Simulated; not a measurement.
# KIr: a trial structure relaxed, part 3 of 3

Where does KIr go from the start given, tungsten carbide type (P-6m2, No. 187)?

DFT r2SCAN, scalar-relativistic, plane waves, PAW. Earlier steps stand in the parts before.

### Step 4. Relaxing cell and atoms

Contents of input.yaml:

```yaml
crystal:
  lattice:
    - [2.8024486956, 0.0, 0.0]
    - [-1.4012243478, 2.4269917632, 0.0]
    - [0.0, 0.0, 5.5194947056]
  atoms:
    - { symbol: K, position: [0.0, 0.0, 0.0] }
    - { symbol: Ir, position: [0.6666666667, 0.3333333333, 0.5] }
basis:
  ecutwfc: 500
kpoints:
  mp_grid: { grid: [24, 24, 10] }
hamiltonian:
  xc: r2scan
scf:
  occupations: { method: gaussian, width: 0.1 }
output:
  forces: true
  stress: true
  eigenvalues: true
relax:
  adjacent_minimum: "off"
  f_tol: 0.01
  max_steps: 80
  cell: { stress_tol: 0.05 }
```

The run is started by

```
$ dft run input.yaml --threads 1 --pin off --max-ram 2560MiB --backend cpu --events-out ev --progress --plain --runs-dir out
```

The log of the run (excerpt; [...] marks lines left out):

```text
Warning: RAYON_NUM_THREADS=1 ignored (pool sized by the plan → 1); use --threads N
[...]
Pseudopotentials: kind: paw
Pseudopotential: K, paw, valence charge 9, recommended cutoff 500 eV (meta_gga), K.paw
Pseudopotential: Ir, paw, valence charge 17, recommended cutoff 500 eV (meta_gga), Ir.paw
Functional definition: r2SCAN
[...]
Crystal: 2 atoms, lattice volume = 37.541 Å³
[...]
  cell:  # Å, volume = 37.6050 Å³
    - [2.8004968828352625, -2.5790694726635033e-33, -1.2473721296166578e-19]
    - [-1.4002484414176313, 2.4253014437544693, 6.236860648083177e-20]
    - [-2.4567314563619457e-19, -2.5397717935153993e-33, 5.536615812840111]
  atoms:
    - { symbol: K, position: [-2.7755575615628914e-17, -8.765049022452453e-68, -8.432530416622383e-35] }
    - { symbol: Ir, position: [0.6666666666666666, 0.33333333333333337, 0.5] }
```

It took 89 s on 1 thread of Intel Xeon 6975P-C (Granite Rapids), shared host; peak memory 0.78 GiB.

Relaxation path:

```csv
step,E - E(step 1) (eV/cell),largest force component (eV/Å),pressure (GPa),volume (Å³)
1,0.0000,0.0000,0.12,37.54
2,0.0014,0.0000,-0.63,37.87
3,-0.0002,0.0000,-0.01,37.60
4,-0.0003,0.0000,-0.01,37.60
```

Step 1 is the start. Step 4 repeats the geometry before it on a plane-wave basis chosen anew for that cell, so its energy need not be comparable with the rows above. Step 2 was tried and not accepted.

|  | before | after | change |
| --- | --- | --- | --- |
| a (Å) | 2.802 | 2.800 | -0.1 % |
| b (Å) | 2.802 | 2.800 | -0.1 % |
| c (Å) | 5.519 | 5.537 | +0.3 % |
| volume (Å³/atom) | 18.77 | 18.80 | +0.2 % |
| shortest distance (Å) | 2.802 | 2.800 | -0.1 % |
| space group (0.01 Å) | P-6m2 | P-6m2 | same |

Forces and stress were held to the start's 12 operations: a distortion of lower symmetry was not tested.

### Step 5. Results

The summary covers parts 1 to 3. Changes of volume or cell count from the first structure of part 1.

Formation energies count from the elements, computed with the same settings in runs not shown here.

```
                          quantity                                                                       value
                              cell  a = 2.800 Å, b = 2.800 Å, c = 5.537 Å, α = 90.00°, β = 90.00°, γ = 120.00°
                       space group                                                             P-6m2 (No. 187)
                            volume                                                               18.80 Å³/atom
                   gap on the mesh                                                                none (metal)
formation energy from the elements                                                              +0.760 eV/atom
```

**Reading.** The space group stayed P-6m2, and from the first guess the volume went from 22.61 to 18.80 Å³/atom. The formation energy of +0.76 eV/atom is positive, so the elements lie lower than this structure; another structure of the compound can lie lower. The runs treat Ir without spin-orbit coupling.
